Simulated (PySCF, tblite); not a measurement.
**C5H16AsBO: geometry, infrared bands and NMR shifts**

Aim: predict the infrared bands and NMR shifts of C5H16AsBO (`[H][As@OH1+]([H])(CC)[B@H-](CC)OC`).

Programs: tblite 0.8.0 and PySCF 2.14.0, with density-fitted response routines of our own. Each step states its level of theory. These are calculated values for one molecule in the gas phase, unless marked as measured. Atoms are numbered from 0 throughout.

## Step 1: The molecule as given

24 atoms, charge 0, multiplicity 1; geometry from: force field or distance geometry start.

Bonds of the start (Å): C0–C1 1.53, C1–As2 1.96, As2–B3 2.06, B3–C4 1.60, C4–C5 1.52, B3–O6 1.49, O6–C7 1.41, C0–H8 1.11, C0–H9 1.11, C0–H10 1.11, C1–H11 1.10, C1–H12 1.13, As2–H13 1.57, As2–H14 1.55, B3–H15 1.22, C4–H16 1.11, C4–H17 1.11, C5–H18 1.11, C5–H19 1.12, C5–H20 1.11, C7–H21 1.12, C7–H22 1.11, C7–H23 1.11.

## Step 2: Relaxing the molecule with GFN2-xTB

What the job is given:

```
{"job": {"kind": "relax", "xc": "GFN2-xTB", "basis": "xTB"}, "charge": 0, "multiplicity": 1}
C      3.519500    -0.174000    -0.710900
C      2.198700     0.108800     0.005600
As     0.706400    -0.705600    -0.968100
B     -0.807700    -0.078800     0.281600
C     -1.336600     1.353500    -0.186000
C     -2.347900     1.946900     0.785600
O     -1.928900    -1.063200     0.225600
C     -1.762900    -2.055800     1.219300
H      4.358000     0.281800    -0.147200
H      3.475800     0.265900    -1.725500
H      3.677900    -1.267700    -0.787700
H      2.041300     1.197300     0.095600
H      2.240600    -0.328600     1.046600
H      0.675600     0.146400    -2.286800
H      0.960600    -2.222800    -0.785800
H     -0.364500     0.031400     1.408100
H     -1.810200     1.257300    -1.189000
H     -0.472600     2.041500    -0.285900
H     -3.234300     1.292900     0.884800
H     -1.874300     2.081900     1.795700
H     -2.679200     2.947400     0.424900
H     -2.581200    -2.805000     1.096400
H     -0.795700    -2.593800     1.116600
H     -1.870100    -1.637900     2.237000
```

Run with:

```console
$ OMP_NUM_THREADS=1 python probes_run.py task.json out
```

This one command runs all jobs of the session in turn.

What it wrote:

```text
step      E/eV     max force
  0    -720.46908    1.715
  1    -720.70755    1.412
  2    -721.00884    1.235
  3    -721.16145    1.103
  4    -721.37150    0.958
  5    -721.47715    0.967
  6    -721.56810    0.601
  7    -721.62363    0.752
  8    -721.69293    0.842
  9    -721.75722    0.672
 10    -721.81556    0.754
 11    -721.87232    0.771
 12    -721.93013    0.627
 13    -721.98892    0.628
 14    -722.04318    0.618
 15    -722.08678    0.444
 16    -722.12404    0.374
 17    -722.15831    0.439
 18    -722.19205    0.469
 19    -722.22273    0.392
 20    -722.24898    0.283
 21    -722.26805    0.266
 22    -722.28130    0.264
 23    -722.29305    0.275
 24    -722.30178    0.205
 25    -722.30803    0.172
 26    -722.31402    0.185
 27    -722.32108    0.180
 28    -722.32979    0.237
 29    -722.33806    0.220
 30    -722.34332    0.149
 31    -722.34627    0.124
 32    -722.34848    0.096
 33    -722.35029    0.104
 34    -722.35160    0.080
 35    -722.35262    0.075
 36    -722.35361    0.073
 37    -722.35464    0.070
 38    -722.35556    0.070
 39    -722.35636    0.069
 40    -722.35719    0.083
 41    -722.35816    0.084
 42    -722.35921    0.067
 43    -722.36018    0.076
 44    -722.36106    0.074
 45    -722.36199    0.097
 46    -722.36315    0.097
 47    -722.36447    0.070
 48    -722.36567    0.069
 49    -722.36658    0.066
 50    -722.36733    0.064
 51    -722.36816    0.066
 52    -722.36929    0.074
 53    -722.37102    0.113
 54    -722.37401    0.175
 55    -722.37927    0.232
 56    -722.38729    0.265
 57    -722.39790    0.243
 58    -722.39711    0.670
 59    -722.41352    0.477
 60    -722.42152    0.227
 61    -722.42762    0.326
 62    -722.43363    0.282
 63    -722.43901    0.172
 64    -722.44506    0.177
 65    -722.44923    0.184
 66    -722.45352    0.137
 67    -722.45869    0.169
 68    -722.46429    0.150
 69    -722.46849    0.170
 70    -722.47472    0.120
 71    -722.47919    0.181
 72    -722.48208    0.139
 73    -722.48399    0.095
 74    -722.48532    0.069
 75    -722.48705    0.062
 76    -722.48823    0.066
 77    -722.48945    0.072
 78    -722.49085    0.078
 79    -722.49315    0.103
 80    -722.49604    0.132
 81    -722.49906    0.131
 82    -722.50150    0.126
 83    -722.50400    0.139
 84    -722.50747    0.143
 85    -722.51267    0.175
 86    -722.51980    0.228
 87    -722.52336    0.192
 88    -722.52728    0.123
 89    -722.52843    0.233
 90    -722.53160    0.097
 91    -722.53311    0.073
 92    -722.53556    0.089
 93    -722.53684    0.101
 94    -722.53806    0.091
 95    -722.53935    0.078
 96    -722.54066    0.063
 97    -722.54171    0.059
 98    -722.54258    0.079
 99    -722.54319    0.103
100    -722.54431    0.093
101    -722.54571    0.107
102    -722.54861    0.084
103    -722.54984    0.094
104    -722.55149    0.079
105    -722.55317    0.076
106    -722.55483    0.109
107    -722.55646    0.099
108    -722.55733    0.063
109    -722.55806    0.057
110    -722.55862    0.047
111    -722.55916    0.052
112    -722.55961    0.036
113    -722.55995    0.028
114    -722.56018    0.028
115    -722.56036    0.030
116    -722.56055    0.034
117    -722.56078    0.031
118    -722.56100    0.031
119    -722.56116    0.029
120    -722.56129    0.028
121    -722.56144    0.026
122    -722.56163    0.027
123    -722.56184    0.030
124    -722.56204    0.033
125    -722.56229    0.035
126    -722.56261    0.033
127    -722.56300    0.031
128    -722.56338    0.036
129    -722.56371    0.045
130    -722.56409    0.044
131    -722.56465    0.056
132    -722.56541    0.062
133    -722.56620    0.070
134    -722.56676    0.054
135    -722.56716    0.044
136    -722.56751    0.039
137    -722.56807    0.068
138    -722.56862    0.068
139    -722.56912    0.069
140    -722.56964    0.058
141    -722.57048    0.067
142    -722.57166    0.081
143    -722.57380    0.102
144    -722.57609    0.122
145    -722.57872    0.109
146    -722.58086    0.128
147    -722.58388    0.117
148    -722.58706    0.100
149    -722.58971    0.099
150    -722.59108    0.085
151    -722.59252    0.087
152    -722.59352    0.058
153    -722.59430    0.053
154    -722.59471    0.062
155    -722.59514    0.058
156    -722.59568    0.061
157    -722.59614    0.058
158    -722.59689    0.075
159    -722.59766    0.076
160    -722.59851    0.068
161    -722.59944    0.064
162    -722.60054    0.060
163    -722.60165    0.061
164    -722.60265    0.059
165    -722.60352    0.069
166    -722.60441    0.060
167    -722.60535    0.060
168    -722.60631    0.059
169    -722.60713    0.069
170    -722.60780    0.052
171    -722.60837    0.039
172    -722.60889    0.044
173    -722.60937    0.046
174    -722.60985    0.048
175    -722.61032    0.048
176    -722.61072    0.043
177    -722.61102    0.041
178    -722.61129    0.035
179    -722.61156    0.035
180    -722.61187    0.031
181    -722.61213    0.028
182    -722.61236    0.030
183    -722.61258    0.032
184    -722.61290    0.045
185    -722.61348    0.053
186    -722.61439    0.063
187    -722.61550    0.069
188    -722.61652    0.075
189    -722.61772    0.072
190    -722.61884    0.077
191    -722.62043    0.082
192    -722.62186    0.101
193    -722.62302    0.087
194    -722.62404    0.086
195    -722.62524    0.066
196    -722.62608    0.061
197    -722.62691    0.053
198    -722.62741    0.088
199    -722.62755    0.084
200    -722.62823    0.041
201    -722.62856    0.048
202    -722.62890    0.053
203    -722.62921    0.045
204    -722.62959    0.040
205    -722.62996    0.028
206    -722.63026    0.033
207    -722.63051    0.035
208    -722.63060    0.054
209    -722.63103    0.039
210    -722.63126    0.032
211    -722.63167    0.042
212    -722.63187    0.034
213    -722.63224    0.038
214    -722.63246    0.032
215    -722.63266    0.033
216    -722.63280    0.041
217    -722.63291    0.031
218    -722.63300    0.019
219    -722.63307    0.027
220    -722.63317    0.026
221    -722.63331    0.027
222    -722.63343    0.026
223    -722.63355    0.026
224    -722.63368    0.030
225    -722.63386    0.034
226    -722.63404    0.034
227    -722.63420    0.025
228    -722.63436    0.026
229    -722.63450    0.030
230    -722.63461    0.022
231    -722.63469    0.016
232    -722.63474    0.011
233    -722.63477    0.011
234    -722.63479    0.010
```

Relaxation path: (not every step is listed)

```tsv
step	energy from step 0 (eV)	largest force (eV/Å)
0	0.0000	1.7147
1	-0.2385	1.4122
2	-0.5398	1.2346
3	-0.6924	1.1034
4	-0.9024	0.9580
5	-1.0081	0.9669
6	-1.0990	0.6015
7	-1.1546	0.7522
8	-1.2239	0.8417
30	-1.8742	0.1495
52	-1.9002	0.0736
74	-2.0162	0.0693
96	-2.0716	0.0633
118	-2.0919	0.0311
140	-2.1006	0.0577
162	-2.1315	0.0600
184	-2.1438	0.0453
206	-2.1612	0.0329
228	-2.1653	0.0258
229	-2.1654	0.0297
230	-2.1655	0.0216
231	-2.1656	0.0157
232	-2.1657	0.0106
233	-2.1657	0.0110
234	-2.1657	0.0097
```

Distances of close pairs at the start and the end, largest changes first:

```tsv
bond	before (Å)	after (Å)	change (Å)
As2–B3	2.061	3.679	+1.618
B3–O6	1.493	1.336	-0.158
As2–H13	1.570	1.519	-0.051
As2–H14	1.549	1.502	-0.048
C1–H12	1.130	1.093	-0.037
C5–H19	1.124	1.088	-0.036
B3–H15	1.216	1.182	-0.033
C5–H20	1.114	1.088	-0.026
```

The end geometry stands in the next job.

## Step 3: Vibrational analysis with GFN2-xTB

What the job is given:

```
{"job": {"kind": "ir", "xc": "GFN2-xTB", "basis": "xTB"}, "charge": 0, "multiplicity": 1}
C      3.381143    -0.613638    -0.489845
C      2.081829     0.174750    -0.433922
As     0.686524    -0.458147    -1.685207
B     -1.729612     0.037514     1.043924
C     -1.670691     1.430753     0.285170
C     -2.650258     2.494908     0.777958
O     -0.896944    -0.911548     0.608478
C     -0.830242    -2.200597     1.177791
H      4.113727    -0.214530     0.213171
H      3.811439    -0.572478    -1.490722
H      3.206052    -1.660661    -0.240811
H      2.278574     1.226725    -0.665572
H      1.665679     0.145708     0.576628
H      1.647908    -0.519889    -2.859614
H      0.961416    -1.916044    -1.453423
H     -2.460925    -0.163455     1.950904
H     -1.842097     1.253485    -0.781303
H     -0.652553     1.827177     0.350152
H     -3.674067     2.142679     0.679299
H     -2.471743     2.723835     1.826006
H     -2.548689     3.414466     0.205122
H     -1.773842    -2.731993     1.034446
H     -0.030663    -2.746181     0.674506
H     -0.613699    -2.143076     2.247245
```

What it wrote:

```text
mode    cm-1     km/mol
  1     -95.8      0.06
  2     -12.5      0.17
  3      18.8      0.43
  4      42.7      0.29
  5      65.1      0.38
  6      70.6      0.04
  7      86.0      0.19
  8     114.8      2.54
  9     169.6      2.05
 10     180.6      3.92
 11     227.5      0.21
 12     236.7      0.80
 13     267.7      1.78
 14     277.5      0.51
 15     365.6      3.50
 16     409.5      6.99
 17     541.7     47.24
 18     613.7      0.22
 19     636.4      0.67
 20     755.4     55.49
 21     813.8     41.35
 22     824.8     92.06
 23     890.9     31.77
 24     994.3     50.69
 25     995.7     31.15
 26     999.1      9.22
 27    1011.7     17.96
 28    1038.5    142.74
 29    1048.3      0.13
 30    1062.1     15.45
 31    1074.6     19.74
 32    1110.8      1.43
 33    1125.9      1.61
 34    1166.0     20.95
 35    1228.4      1.61
 36    1237.3      3.58
 37    1263.4      2.30
 38    1270.1    114.11
 39    1329.6    178.36
 40    1406.5     19.29
 41    1413.0      1.41
 42    1413.4      0.33
 43    1457.7      8.40
 44    1466.2      2.77
 45    1468.8      1.33
 46    1471.5      5.43
 47    1499.7      0.65
 48    1502.1      4.85
 49    1509.0      2.42
 50    1511.7      2.79
 51    1830.8    879.84
 52    1924.3    666.01
 53    2522.8    180.34
 54    2918.0     59.87
 55    2932.5     31.93
 56    2945.9     56.22
 57    2954.9     47.08
 58    2960.7     26.73
 59    2968.5     36.41
 60    2985.3     78.38
 61    2986.4     23.19
 62    2993.8     53.13
 63    3003.5     22.62
 64    3023.6     48.35
 65    3034.1     48.37
 66    3041.1     37.27
```

Which atoms move in the most intense modes:

```tsv
cm⁻¹	km/mol	atoms
825	92.1	H15 29 %, B3 22 %
1038	142.7	H14 48 %, H13 46 %
1270	114.1	O6 24 %, B3 21 %, H17 13 %, C4 11 %
1330	178.4	B3 29 %, C4 21 %, H16 13 %, H17 13 %
1831	879.8	H13 98 %
1924	666.0	H14 98 %
2523	180.3	H15 92 %
2985	78.4	H8 76 %
```

The optimised geometry no longer has the bonds of the starting formula, so what follows describes that rearranged structure.

## Step 4: Nuclear shieldings: PBE0/pcSseg-1

Same as in step 3 but for these lines:

```diff
@@ -1,2 +1,2 @@
-{"job": {"kind": "ir", "xc": "GFN2-xTB", "basis": "xTB"}, "charge": 0, "multiplicity": 1}
+{"job": {"kind": "nmr", "xc": "PBE0", "basis": "pcSseg-1"}, "charge": 0, "multiplicity": 1}
 C      3.381143    -0.613638    -0.489845
```

Method: GIAO PBE0/pcSseg-1 NMR shielding, non-relativistic, gas phase.

What it wrote:

```text
coarse grid: 83144 points
cycle   1  E = -2535.1074802680  dE = -4.154e-01  |g| = 9.356e-01  |ddm| = 4.066e+00
cycle   2  E = -2535.0137707086  dE =  9.371e-02  |g| = 1.073e+00  |ddm| = 1.343e+00
cycle   3  E = -2535.2059180135  dE = -1.921e-01  |g| = 2.506e-01  |ddm| = 9.533e-01
cycle   4  E = -2535.2162223489  dE = -1.030e-02  |g| = 6.184e-02  |ddm| = 1.732e-01
cycle   5  E = -2535.2168651082  dE = -6.428e-04  |g| = 1.407e-02  |ddm| = 5.569e-02
cycle   6  E = -2535.2169146471  dE = -4.954e-05  |g| = 3.622e-03  |ddm| = 1.614e-02
cycle   7  E = -2535.2169177192  dE = -3.072e-06  |g| = 1.120e-03  |ddm| = 3.672e-03
final grid: 177488 points
cycle   8  E = -2535.2168938801  dE =  9.053e-08  |g| = 1.376e-03  |ddm| = 2.699e-03
cycle   9  E = -2535.2168935190  dE =  3.612e-07  |g| = 1.805e-03  |ddm| = 2.620e-03
cycle  10  E = -2535.2168943636  dE = -8.447e-07  |g| = 1.032e-04  |ddm| = 1.507e-03
cycle  11  E = -2535.2168943666  dE = -2.982e-09  |g| = 1.735e-05  |ddm| = 1.139e-04
cycle  12  E = -2535.2168943666  dE = -4.002e-11  |g| = 1.992e-06  |ddm| = 1.288e-05
converged SCF energy = -2535.2168943666

GIAO shielding tensors (ppm)
atom      isotropic    diamagn.    paramagn.     s11        s22        s33       span
  0 C      161.228     244.942     -83.714    142.458    153.631    187.596     45.138
  1 C      168.903     250.052     -81.149    161.492    164.891    180.326     18.834
  2 As    1615.857    2878.033   -1262.177   1432.719   1492.479   1922.371    489.651
  3 B       46.765     196.842    -150.077      5.874     46.881     87.539     81.666
  4 C      167.991     256.329     -88.338    160.655    170.585    172.734     12.079
  5 C      175.031     243.289     -68.258    166.401    171.945    186.747     20.346
  6 O      153.768     403.660    -249.893    -53.873    173.255    341.921    395.793
  7 C      128.642     242.421    -113.779     96.651    106.130    183.144     86.492
  8 H       29.945      27.760       2.185     24.441     26.735     38.659     14.219
  9 H       30.236      28.849       1.387     25.764     28.728     36.215     10.451
 10 H       30.367      29.990       0.377     26.045     29.413     35.644      9.599
 11 H       30.364      33.078      -2.714     24.774     29.129     37.188     12.414
 12 H       30.381      35.369      -4.988     24.808     30.392     35.943     11.135
 13 H       28.801      32.232      -3.432     22.167     24.398     39.837     17.670
 14 H       28.970      33.376      -4.406     23.888     24.833     38.188     14.300
 15 H       26.120      32.147      -6.026     24.795     25.414     28.151      3.356
 16 H       30.212      35.280      -5.068     23.715     31.044     35.878     12.163
 17 H       30.985      37.111      -6.125     24.360     31.480     37.116     12.756
 18 H       30.661      27.705       2.956     26.404     28.457     37.123     10.719
 19 H       30.672      28.518       2.154     26.429     28.607     36.981     10.553
 20 H       30.570      27.836       2.734     25.408     29.018     37.286     11.878
 21 H       27.719      28.166      -0.447     23.969     25.445     33.744      9.775
 22 H       27.624      30.809      -3.184     22.800     28.168     31.906      9.106
 23 H       27.778      29.059      -1.281     24.493     25.402     33.439      8.946
```

Wall time 60 s (1 thread of Arm Neoverse V2, shared host); peak memory 1.1 GiB.

Shifts follow as δ = σ(reference) − σ, with reference shieldings (ppm) from runs at the same level and on the same kind of geometry: 1H TMS 31.72, 13C TMS 186.9, 17O H2O 336.1, 11B BF3·OEt2 100.1, 75As AsH3 1989. The references are single molecules in the gas phase, so shifts against H2O, NH3, PH3, H3PO4 or CFCl3 are not on the usual liquid scales and can be off by tens of ppm. Shifts against hydride references such as AlH4− lie on their own scale. Each atom is listed at this fixed geometry, with no averaging over motion; a spectrum would average atoms that exchange fast.

```tsv
atoms	σ (ppm)	δ (ppm)
C7	128.6	58.3
C0	161.2	25.7
C4	168.0	18.9
C1	168.9	18.0
C5	175.0	11.9
H15	26.12	5.60
H22	27.62	4.09
H21	27.72	4.00
H23	27.78	3.94
H13	28.80	2.92
H14	28.97	2.75
H8	29.95	1.77
H16	30.21	1.50
H9	30.24	1.48
H11	30.36	1.35
H10	30.37	1.35
H12	30.38	1.34
H20	30.57	1.15
H18	30.66	1.06
H19	30.67	1.04
H17	30.99	0.73
As2	1616	373
B3	46.8	53.3
O6	153.8	182.3
```

The run also stored atomic charges by several schemes (e):

```tsv
atoms	Mulliken	IAO	Hirshfeld	ESP fit
C0	-0.25	-0.41	-0.12	-0.41
C1	-0.42	-0.42	-0.12	0.22
As2	0.00	0.24	0.14	-0.22
B3	0.42	0.27	0.19	0.17
C4	-0.53	-0.41	-0.15	0.36
C5	-0.26	-0.41	-0.12	-0.33
O6	-0.51	-0.35	-0.13	-0.10
C7	-0.02	-0.20	-0.03	-0.23
```

Mayer bond orders: C0–C1 1.04, C1–As2 1.01, As2–B3 -0.02, B3–C4 0.97, C4–C5 1.07, B3–O6 1.22, O6–C7 0.87.

Orbitals, density, ELF and potential are computed afterwards from the orbital file.

Frontier orbitals at PBE0/pcSseg-1, with the share of their density that lies nearest to each atom:

```tsv
orbital	energy (eV)	lies on
HOMO	-6.70	As2 55 %; H13 11 %; C1 7 %
LUMO	-0.09	B3 46 %; H15 16 %; O6 11 %
```

ELF in a plane through or near 9 of the atoms.

Ten even steps from ' ' (0.00) to '@' (1.00):
```
                                                        
                                                        
                                                        
                            ......                      
                    ++##==--++++::                      
                    @@@@%%++--**..  ..++==              
                    **@@%%++--==  ..@@@@@@**            
          ..++--          ::##**--++@@@@@@##            
        --@@@@@@==        **%%%%::==**%%==              
        ::%%@@@@==  ::::  ..==----==**::    ....        
        ..--##==******##--      ++%%##==--==++==..      
        **%%##--@@====**--    ##@@%%++%%--==**--        
        ##@@%%++--##@@%%::  ..@@@@@@--====++--..        
        ::++--  ..@@@@@@++    ##@@**  --@@@@**..        
                  %%@@@@--            --@@@@%%::        
                  ..--::                ++**::          
                                                        
                                                        
                                                        
                                                        
```
The map spans 13.6 Å across and 11.7 Å up, centred on the molecule. Atoms in the plane (x, y in Å): C0 (-3.4, -0.7), C1 (-1.9, -1.0), B3 (1.8, 0.8), C5 (3.5, -1.2), C7 (0.1, 2.6), H10 (-3.6, 0.4), H11 (-1.7, -2.0), H15 (2.6, 1.5), H17 (1.4, -1.3).

On the surface of density 0.002 e/bohr³ the electrostatic potential runs from -0.83 to 0.94 V.

## Step 5: Results

| quantity | value |
| --- | --- |
| strongest single infrared mode (GFN2-xTB) | 1831 cm⁻¹, 880 km/mol |
| zero-point energy (GFN2-xTB) | 124.0 kcal/mol |
| 13C shifts against TMS (PBE0/pcSseg-1) | 58.3, 25.7, 18.9, 18.0, 11.9 ppm |
| 1H shifts against TMS (PBE0/pcSseg-1) | 5.60, 4.09, 4.00, 3.94, 2.92, 2.75, 1.77, 1.50, 1.48, 1.35, 1.35, 1.34, 1.15, 1.06 ppm and more |
| 75As shifts against AsH3 (PBE0/pcSseg-1) | 373 ppm |
| 11B shifts against BF3·OEt2 (PBE0/pcSseg-1) | 53.3 ppm |
| 17O shifts against H2O (PBE0/pcSseg-1) | 182.3 ppm |
| surface potential, least and greatest | -0.83 V and 0.94 V |

In words: The optimisation took 234 steps and gained 2.166 eV; among the close pairs (by a distance rule), As2–B3 changed most, from 2.061 to 3.679 Å. The lowest mode is imaginary (96i cm⁻¹), so the xTB geometry is not a minimum. The strongest single mode, at 1831 cm⁻¹, moves mainly H13. GFN2-xTB is a fitted tight-binding method: band positions and strengths are rough. Its intensities can rank the bands wrongly. The structure rearranged or came apart on optimisation; the results belong to the end geometry, not to the formula as drawn. Shifts at one fixed geometry are not the observed spectrum, which averages over the motion. At PBE0/pcSseg-1: The widest tensor belongs to As2: span 490 ppm, with a paramagnetic part of -1262 ppm. Spin-orbit coupling is left out, which matters for shieldings and couplings at and beside the heavy atoms.
